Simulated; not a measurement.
# Hf3Ge: a trial structure relaxed, part 2 of 3

Aim: relax Hf3Ge from this start, ReO3 type (Pm-3m, No. 221), and see where it ends.

DFT PBE, scalar-relativistic, plane waves, PAW.

### 4 Full relaxation

Contents of input.yaml:

```yaml
crystal:
  lattice:
    - [5.0463125936, 0.0, 0.0]
    - [0.0, 5.0463125936, 0.0]
    - [0.0, 0.0, 5.0463125936]
  atoms:
    - { symbol: Hf, position: [0.5, 0.0, 0.0] }
    - { symbol: Hf, position: [0.0, 0.5, 0.0] }
    - { symbol: Hf, position: [0.0, 0.0, 0.5] }
    - { symbol: Ge, position: [0.0, 0.0, 0.0] }
basis:
  ecutwfc: 420
kpoints:
  mp_grid: { grid: [10, 10, 10] }
hamiltonian:
  xc: pbe
scf:
  occupations: { method: gaussian, width: 0.1 }
output:
  forces: true
  stress: true
  eigenvalues: true
relax:
  adjacent_minimum: "off"
  f_tol: 0.01
  max_steps: 80
  cell: { stress_tol: 0.05 }
```

Launch:

```console
$ dft run input.yaml --threads 1 --pin off --max-ram 2560MiB --backend cpu --events-out ev --progress --plain --runs-dir out
```

The program printed:

```text
Warning: RAYON_NUM_THREADS=1 ignored (pool sized by the plan → 1); use --threads N
Engine: dft, aarch64-unknown-linux-gnu
Pseudopotentials: kind: paw
Pseudopotential: Hf, paw, valence charge 26, recommended cutoff 420 eV (normal), Hf.paw
Pseudopotential: Ge, paw, valence charge 14, recommended cutoff 420 eV (normal), Ge.paw
Functional definition: PBE
  parameter kappa = 0.804
  parameter beta = 0.06672455060314922
  exchange = pbe_x(kappa = kappa, mu = beta*pi^2/3)
  correlation = pbe_c(beta = beta)
Crystal: 4 atoms, lattice volume = 128.506 Å³
Basis set: ecut = 420 eV, 2517 PW (Γ), exchange–correlation on 72×72×72 points (8 copies of the dense FFT grid, shifted against one another)
Bands: 56, of which v1, the nominal top of the filled ones, is band 46 counted from 1 (45 counted from 0)
Symmetry: 48 space group operations
Space group: Pm-3m (ITA 221), of the structure as read, at distance tolerance 5.0e-5 Å
k-points: 56 of 1000
Non-local potential: Hf, projectors of the file, l = 0: 3, l = 1: 2, l = 2: 2, l = 3: 3
Non-local potential: Ge, projectors of the file, l = 0: 2, l = 1: 2, l = 2: 3, l = 3: 1
PAW form: soft (Blöchl's): semilocal exchange-correlation on the pseudo side does not see the compensation charge
PAW one-centre angular grid: Hf, 590 points (default); XC on 64 Gauss nodes
PAW one-centre angular grid: Ge, 590 points (default); XC on 64 Gauss nodes
Initial density: superposition of atomic densities (neutral atoms: chi_scale 0, normalization atom), corrected by the library's trained network
Initial wavefunctions: pseudopotential atomic-orbital guess
Functional: x = pbe(κ = 0.804, μ = 0.2195149727645171), c = pbe(β = 0.06672455060314922)
SCF iter   1: F=—  HF=-51454.040333 eV  |F-HF|=—  |Δ(HF+E_count)|=         —  Δρ=2.67e-3  dr2=8.32e-3  ethr=1.77e-3  ⟨swp⟩=5.1  Hψ=9612  notcnv=0
preconditioner: auto → LDOS  [metal: Δε(μ)=0.010 eV  Ē_g=17.911 eV  σ=0.100 eV  W_gap=0.06  n_scr=32 (ndim 8)  ℏωp=30.4 eV  f_vac=0.120  D(μ)=9.13/eV (n_scr^D=92)  β→1.0]
SCF iter   2: F=—  HF=-51454.043410 eV  |F-HF|=—  |Δ(HF+E_count)|=   3.08e-3  Δρ=8.19e-4  dr2=1.22e-3  ethr=9.05e-6  ⟨swp⟩=2.0  Hψ=5553  notcnv=0
SCF iter   3: F=—  HF=-51454.043956 eV  |F-HF|=—  |Δ(HF+E_count)|=   5.45e-4  Δρ=7.19e-4  dr2=4.97e-4  ethr=1.32e-6  ⟨swp⟩=2.1  Hψ=5583  notcnv=0
SCF iter   4: F=—  HF=-51454.043363 eV  |F-HF|=—  |Δ(HF+E_count)|=   5.93e-4  Δρ=2.29e-4  dr2=8.22e-5  ethr=5.40e-7  ⟨swp⟩=2.1  Hψ=5578  notcnv=0
SCF iter   5: F=—  HF=-51454.043522 eV  |F-HF|=—  |Δ(HF+E_count)|=   1.58e-4  Δρ=1.05e-4  dr2=1.20e-5  ethr=8.93e-8  ⟨swp⟩=2.0  Hψ=5579  notcnv=0
SCF iter   6: F=—  HF=-51454.043514 eV  |F-HF|=—  |Δ(HF+E_count)|=   8.05e-6  Δρ=2.78e-5  dr2=8.34e-7  ethr=1.30e-8  ⟨swp⟩=2.0  Hψ=5578  notcnv=0
SCF iter   7: F=-51454.043515 eV  HF=-51454.043515 eV  |F-HF|=2.14e-7  |Δ(HF+E_count)|=   9.85e-7  Δρ=1.03e-5  dr2=9.45e-8  ethr=1.09e-10  ⟨swp⟩=7.3  Hψ=14836  notcnv=0
SCF 1 converged in 7 iterations: F = -51454.043515 eV  dr2 = 9.45e-8
relax step   1: F+E_penalty+E_count = -51454.04351484 eV  Δ(F+E_penalty+E_count) = +0.000e0 eV  max|allowed force component| = 2.399e-29 eV/Å  Δτ_max = 0.0000 Å  P = +0.114 GPa  Ω = 128.506 Å³  (7 SCF iters, dr2 threshold 1.00e-7 eV, accepted)
Crystal: 4 atoms, lattice volume = 128.884 Å³
Initial density: handed on by an earlier stage of this run
Initial wavefunctions: those handed on with the density
iter 1 solved again at ethr=1.07e-7 eV; its pass at ethr=3.10e-3 eV (dr2=9.82e-5 eV) is discarded
SCF iter   1: F=—  HF=-51454.043379 eV  |F-HF|=—  |Δ(HF+E_count)|=         —  Δρ=1.47e-4  dr2=7.23e-5  ethr=1.07e-7  ⟨swp⟩=2.0  Hψ=12478  notcnv=0
preconditioner: auto → LDOS  [metal: Δε(μ)=0.005 eV  Ē_g=17.913 eV  σ=0.100 eV  W_gap=0.03  n_scr=32 (ndim 8)  ℏωp=30.3 eV  f_vac=0.116  D(μ)=9.14/eV (n_scr^D=92)  β→1.0]
SCF iter   2: F=—  HF=-51454.043483 eV  |F-HF|=—  |Δ(HF+E_count)|=   1.04e-4  Δρ=7.65e-5  dr2=1.00e-5  ethr=7.86e-8  ⟨swp⟩=2.0  Hψ=5050  notcnv=0
SCF iter   3: F=—  HF=-51454.043482 eV  |F-HF|=—  |Δ(HF+E_count)|=   7.05e-7  Δρ=4.39e-5  dr2=2.31e-6  ethr=1.09e-8  ⟨swp⟩=2.0  Hψ=5047  notcnv=0
SCF iter   4: F=—  HF=-51454.043481 eV  |F-HF|=—  |Δ(HF+E_count)|=   1.47e-6  Δρ=2.11e-5  dr2=7.48e-7  ethr=2.51e-9  ⟨swp⟩=2.3  Hψ=5125  notcnv=0
SCF iter   5: F=—  HF=-51454.043481 eV  |F-HF|=—  |Δ(HF+E_count)|=   2.63e-7  Δρ=5.87e-6  dr2=5.28e-8  ethr=8.13e-10  ⟨swp⟩=2.0  Hψ=5048  notcnv=0
SCF iter   6: F=-51454.043481 eV  HF=-51454.043481 eV  |F-HF|=8.52e-9  |Δ(HF+E_count)|=   6.77e-9  Δρ=2.12e-6  dr2=2.89e-9  ethr=3.50e-11  ⟨swp⟩=5.0  Hψ=12082  notcnv=0
SCF 2 converged in 6 iterations: F = -51454.043481 eV  dr2 = 2.89e-9
relax step   2: F+E_penalty+E_count = -51454.04348063 eV  Δ(F+E_penalty+E_count) = +3.421e-5 eV  max|allowed force component| = 5.785e-30 eV/Å  Δτ_max = 0.0000 Å  P = -0.089 GPa  Ω = 128.884 Å³  energy of the carried Pulay correction = -6.312e-5 eV  (6 SCF iters, dr2 threshold 3.22e-8 eV, accepted)
Crystal: 4 atoms, lattice volume = 128.718 Å³
iter 1 solved again at ethr=2.04e-8 eV; its pass at ethr=3.10e-3 eV (dr2=1.88e-5 eV) is discarded
SCF iter   1: F=—  HF=-51454.043437 eV  |F-HF|=—  |Δ(HF+E_count)|=         —  Δρ=6.46e-5  dr2=1.39e-5  ethr=2.04e-8  ⟨swp⟩=2.0  Hψ=12475  notcnv=0
preconditioner: auto → LDOS  [metal: Δε(μ)=0.015 eV  Ē_g=17.916 eV  σ=0.100 eV  W_gap=0.08  n_scr=32 (ndim 8)  ℏωp=30.4 eV  f_vac=0.116  D(μ)=9.13/eV (n_scr^D=92)  β→1.0]
SCF iter   2: F=—  HF=-51454.043555 eV  |F-HF|=—  |Δ(HF+E_count)|=   1.17e-4  Δρ=3.39e-5  dr2=1.87e-6  ethr=1.51e-8  ⟨swp⟩=2.0  Hψ=5050  notcnv=0
SCF iter   3: F=—  HF=-51454.043555 eV  |F-HF|=—  |Δ(HF+E_count)|=   1.19e-8  Δρ=2.01e-5  dr2=4.77e-7  ethr=2.04e-9  ⟨swp⟩=2.0  Hψ=5304  notcnv=0
SCF iter   4: F=—  HF=-51454.043554 eV  |F-HF|=—  |Δ(HF+E_count)|=   3.82e-7  Δρ=9.17e-6  dr2=1.43e-7  ethr=5.18e-10  ⟨swp⟩=2.0  Hψ=5724  notcnv=0
SCF iter   5: F=-51454.043554 eV  HF=-51454.043554 eV  |F-HF|=2.12e-8  |Δ(HF+E_count)|=   4.16e-8  Δρ=3.37e-6  dr2=1.74e-8  ethr=2.13e-11  ⟨swp⟩=3.2  Hψ=13409  notcnv=0
SCF 3 converged in 5 iterations: F = -51454.043554 eV  dr2 = 1.74e-8
relax step   3: F+E_penalty+E_count = -51454.04355431 eV  Δ(F+E_penalty+E_count) = -7.368e-5 eV  max|allowed force component| = 6.456e-29 eV/Å  Δτ_max = 0.0000 Å  P = -0.000 GPa  Ω = 128.718 Å³  energy of the carried Pulay correction = -3.544e-5 eV  (5 SCF iters, dr2 threshold 1.96e-8 eV, accepted)
Initial wavefunctions: pseudopotential atomic-orbital guess (no wavefunctions were taken with the density)
iter 1 solved again at ethr=3.63e-8 eV; its pass at ethr=3.10e-3 eV (dr2=3.34e-5 eV) is discarded
SCF iter   1: F=—  HF=-51454.043468 eV  |F-HF|=—  |Δ(HF+E_count)|=         —  Δρ=3.85e-6  dr2=2.12e-8  ethr=3.63e-8  ⟨swp⟩=4.0  Hψ=18700  notcnv=0
SCF iter   2: F=—  HF=-51454.043587 eV  |F-HF|=—  |Δ(HF+E_count)|=   1.19e-4  Δρ=3.53e-6  dr2=1.19e-8  ethr=2.31e-11  ⟨swp⟩=3.1  Hψ=7809  notcnv=0
SCF iter   3: F=—  HF=-51454.043587 eV  |F-HF|=—  |Δ(HF+E_count)|=   1.88e-8  Δρ=1.07e-6  dr2=1.61e-9  ethr=1.30e-11  ⟨swp⟩=2.2  Hψ=5758  notcnv=0
SCF iter   4: F=—  HF=-51454.043587 eV  |F-HF|=—  |Δ(HF+E_count)|=  3.64e-10  Δρ=5.62e-7  dr2=5.31e-10  ethr=1.75e-12  ⟨swp⟩=2.0  Hψ=5723  notcnv=0
SCF iter   5: F=-51454.043587 eV  HF=-51454.043587 eV  |F-HF|=7.28e-12  |Δ(HF+E_count)|=  2.76e-10  Δρ=1.56e-7  dr2=2.42e-11  ethr=1.00e-12  ⟨swp⟩=4.1  Hψ=14261  notcnv=0
SCF 4 converged in 5 iterations: F = -51454.043587 eV  dr2 = 2.42e-11
relax step   4: F+E_penalty+E_count = -51454.04358654 eV  Δ(F+E_penalty+E_count) = -3.223e-5 eV  max|allowed force component| = 1.946e-29 eV/Å  Δτ_max = 0.0000 Å  P = -0.000 GPa  Ω = 128.718 Å³  stress off target by 2.51e-4 GPa  SCF on the basis re-selected at this cell (its energy is not comparable with the rows above)  (5 SCF iters)
basis re-selected at this cell: Δ(F+E_penalty+E_count) = -3.223e-5 eV, ΔP = +0.000 GPa vs the last step (what re-selecting the basis moved, of the pressure what is left beyond the Pulay correction that the steps carried, after the strain that the cell walked since its last selection, with what the two solves' SCF thresholds leave and, on support functions, any second-order correction that the steps lacked; it is no measure of the basis error at this ecutwfc). This SCF's stress stands 2.51e-4 GPa from its target on what of the cell is left free (relax.cell.stress_tol is 5.00e-2 GPa) and its largest allowed force component is 1.95e-29 eV/Å (relax.f_tol is 1.00e-2 eV/Å): within both
SCF converged after 5 iterations
Free energy (F): -51454.043587 eV
Harris-Foulkes:  -51454.043587 eV  (|F-HF|=7.28e-12)
Internal energy: -51453.997954 eV  (E = F + TS)
E sigma→0 (E₀):  -51454.020770 eV
Entropy (-TS):   -0.045632 eV (-11.408 meV/atom)
Fermi energy:    10.614285 eV
--- Per-component energies (eV) ---
  E_band       = -771.186264
  E_kinetic    = 1372.841417
  E_local      = -24216.843539  (includes V_loc(G=0)·N_el)
  E_nonlocal   = -3315.635607
  E_hartree    = 11138.769709
  E_xc         = -969.250724
  E_vxc        = -854.582247  (∫ρ·V_xc dr)
  E_paw        = -22797.926731  (= ΣΔE_a)
  E_vpaw       = 3965.494128  (= ΣTr[D̂ρ^β])
  E_aug_tail   = 0.000343  (compensation charges beyond the density's cutoff)
  E_ewald      = -12665.952823
  E_smearing   = -0.045632  (= −TS)
  E_closure    = 0.000000  (closes the sum)
  Σ components = -51454.043587   (vs F -51454.043587, Δ=0.00e0)
--- Forces (eV/Å), atoms counted from 1 ---
  atom   1  Hf    -0.00000000     0.00000000    -0.00000000
  atom   2  Hf     0.00000000     0.00000000     0.00000000
  atom   3  Hf     0.00000000     0.00000000    -0.00000000
  atom   4  Ge     0.00000000    -0.00000000    -0.00000000
  max |Σ_I F_I| component: 3.37e-29 eV/Å
--- Stress (GPa, compression-positive) ---
       -0.000251      -0.000000      -0.000000
        0.000000      -0.000251       0.000000
       -0.000000       0.000000      -0.000251
  P = ⅓ Tr σ = -0.0003 GPa (-0.003 kbar)
--- Band table (eV; the first three rows and the last of 56) ---
  k-point 0: bands = ["-52.0130", "-52.0015", "-52.0015", "-20.7237", "-20.7237", "-20.7237", "-20.6532", "-20.6532", "-20.6532", "-20.5296", "-20.5296", "-20.5296", "-13.2030", "-13.2030", "-13.1199", "-13.1199", "-13.1199", "-2.0590", "-2.0590", "-2.0590", "-2.0536", "-2.0536", "-2.0536", "-1.9757", "-1.9647", "-1.9647", "-1.9647", "-1.9576", "-1.9576", "-1.9324", "-1.9324", "-1.9324", "-1.9155", "-1.9155", "-1.9155", "-1.9148", "-1.9148", "-1.9148", "0.2853", "7.5542", "9.5892", "9.5892", "9.5892", "9.6325", "9.6325", "9.6325", "9.6891", "9.6891", "12.9006", "12.9006", "12.9006", "12.9659", "12.9659", "14.6191", "14.8944", "14.8944"]
  k-point 1: bands = ["-52.0128", "-52.0018", "-52.0015", "-20.7216", "-20.7216", "-20.7210", "-20.6538", "-20.6538", "-20.6533", "-20.5354", "-20.5312", "-20.5312", "-13.2030", "-13.1982", "-13.1199", "-13.1195", "-13.1195", "-2.0590", "-2.0589", "-2.0589", "-2.0537", "-2.0537", "-2.0536", "-1.9753", "-1.9646", "-1.9646", "-1.9646", "-1.9580", "-1.9576", "-1.9324", "-1.9320", "-1.9320", "-1.9161", "-1.9158", "-1.9158", "-1.9157", "-1.9148", "-1.9148", "0.3436", "7.5842", "9.0479", "9.3395", "9.3395", "9.6079", "9.7662", "9.8795", "9.8795", "9.9831", "12.8507", "12.8915", "12.8915", "12.9481", "12.9713", "14.4815", "14.8554", "14.8554"]
  k-point 2: bands = ["-52.0120", "-52.0024", "-52.0015", "-20.7157", "-20.7157", "-20.7131", "-20.6558", "-20.6558", "-20.6536", "-20.5515", "-20.5356", "-20.5356", "-13.2030", "-13.1858", "-13.1199", "-13.1186", "-13.1186", "-2.0591", "-2.0584", "-2.0584", "-2.0540", "-2.0540", "-2.0536", "-1.9742", "-1.9646", "-1.9646", "-1.9645", "-1.9591", "-1.9576", "-1.9323", "-1.9307", "-1.9307", "-1.9195", "-1.9165", "-1.9165", "-1.9161", "-1.9149", "-1.9149", "0.5052", "7.5486", "8.4217", "9.0978", "9.0978", "9.6587", "9.9928", "10.0759", "10.1107", "10.1107", "12.6889", "12.7204", "12.8765", "12.8765", "12.9849", "14.0460", "14.7614", "14.7614"]
  k-point 55: bands = ["-52.0052", "-52.0052", "-52.0052", "-20.7644", "-20.7316", "-20.7316", "-20.7316", "-20.6014", "-20.6014", "-20.6014", "-20.5273", "-20.5273", "-13.1262", "-13.1262", "-13.1125", "-13.1125", "-13.1125", "-2.0596", "-2.0596", "-2.0596", "-2.0530", "-2.0530", "-2.0530", "-1.9716", "-1.9716", "-1.9663", "-1.9642", "-1.9642", "-1.9642", "-1.9476", "-1.9306", "-1.9306", "-1.9306", "-1.9083", "-1.9083", "-1.9083", "-1.9036", "-1.9036", "2.7952", "5.8832", "5.8832", "5.8832", "9.7845", "11.3782", "11.3782", "11.3782", "11.4396", "11.4396", "11.4396", "11.4628", "11.4628", "11.4628", "13.4551", "13.4551", "14.5265", "14.5265"]
--- Relaxed structure (3 steps of the walk, 3 accepted, 1 SCFs on fresh bases) ---
  F+E_penalty+E_count = -51454.04358654 eV   max|allowed force component| = 1.946e-29 eV/Å   (the final SCF, on the basis selected at the relaxed cell)
  cell:  # Å, volume = 128.7179 Å³
    - [5.049088100613542, -1.2839532962581572e-34, 0.0]
    - [-6.419766481290786e-35, 5.049088100613542, -3.2098832406453924e-35]
    - [0.0, -3.2098832406453924e-35, 5.049088100613542]
  atoms:
    - { symbol: Hf, position: [0.49999999999999994, -3.254091034537248e-47, 1.7355475388380832e-47] }
    - { symbol: Hf, position: [-2.227281652037579e-46, 0.49999999999999994, -1.7355597644983672e-47] }
    - { symbol: Hf, position: [-1.4462896156984026e-47, 2.6250157685463986e-46, 0.49999999999999994] }
    - { symbol: Ge, position: [-8.388479771050737e-47, -1.8078620196230036e-47, 3.4710950776761665e-47] }
```

Wall time 98 s (1 thread of Arm Neoverse V2, shared host); peak memory 0.58 GiB.

Step by step:

```csv
step,energy from step 1 (eV/cell),largest force component (eV/Å),pressure (GPa),volume (Å³)
1,0.0000,0.0000,0.11,128.51
2,0.0000,0.0000,-0.09,128.88
3,0.0000,0.0000,0.00,128.72
4,-0.0001,0.0000,0.00,128.72
```

Step 1 is the start. Step 4 repeats the geometry before it on a plane-wave basis chosen anew for that cell, so its energy need not be comparable with the rows above.

|  | before | after | change |
| --- | --- | --- | --- |
| a (Å) | 5.046 | 5.049 | +0.1 % |
| b (Å) | 5.046 | 5.049 | +0.1 % |
| c (Å) | 5.046 | 5.049 | +0.1 % |
| volume (Å³/atom) | 32.13 | 32.18 | +0.2 % |
| shortest distance (Å) | 2.523 | 2.525 | +0.1 % |
| space group (0.01 Å) | Pm-3m | Pm-3m | same |

The run keeps the 48 symmetry operations of the start, so it could not have lowered the symmetry.

### 5 Stability test: the unmoved cell on a coarse mesh

Contents of input.yaml:

```yaml
crystal:
  lattice:
    - [0.0, 5.0490881006, 0.0]
    - [0.0, 0.0, 5.0490881006]
    - [10.0981762012, 0.0, 0.0]
  atoms:
    - { symbol: Hf, position: [1.0, 0.0, 0.25] }
    - { symbol: Hf, position: [1.0, 0.0, 0.75] }
    - { symbol: Hf, position: [0.5, 1.0, 0.5] }
    - { symbol: Hf, position: [0.5, 1.0, 0.0] }
    - { symbol: Hf, position: [0.0, 0.5, 0.5] }
    - { symbol: Hf, position: [0.0, 0.5, 1.0] }
    - { symbol: Ge, position: [1.0, 0.0, 0.5] }
    - { symbol: Ge, position: [1.0, 0.0, 1.0] }
basis:
  ecutwfc: 420
kpoints:
  mp_grid: { grid: [6, 6, 4] }
hamiltonian:
  xc: pbe
scf:
  occupations: { method: gaussian, width: 0.1 }
output:
  forces: true
  stress: true
  eigenvalues: true
```

Launch:

```console
$ dft run input.yaml --threads 1 --pin off --max-ram 2560MiB --backend cpu --events-out ev --progress --plain --runs-dir out
```

The program printed, shortened:

```text
Warning: RAYON_NUM_THREADS=1 ignored (pool sized by the plan → 1); use --threads N
[...]
[... 4 set-up lines as earlier in the session ...]
[...]
Crystal: 8 atoms, lattice volume = 257.436 Å³
[...]
  atom   5  Hf     0.00000000     0.00000000    -0.00000000
  atom   6  Hf     0.00000000     0.00000000    -0.00000000
  atom   7  Ge     0.00000000    -0.00000000     0.00000000
  atom   8  Ge     0.00000000     0.00000000     0.00000000
[...]
--- Stress (GPa, compression-positive) ---
       -0.006197       0.000000       0.000000
        0.000000       0.003348      -0.000000
        0.000000       0.000000       0.003348
  P = ⅓ Tr σ = 0.0002 GPa (0.002 kbar)
--- Band table (eV; the first three rows and the last of 30) ---
[...]
```

Wall time 45 s (1 thread of Arm Neoverse V2, shared host); peak memory 0.85 GiB.

The cell is 2 times the relaxed one, so that distortions of longer period can show.

(Continued in part 3 of 3.)
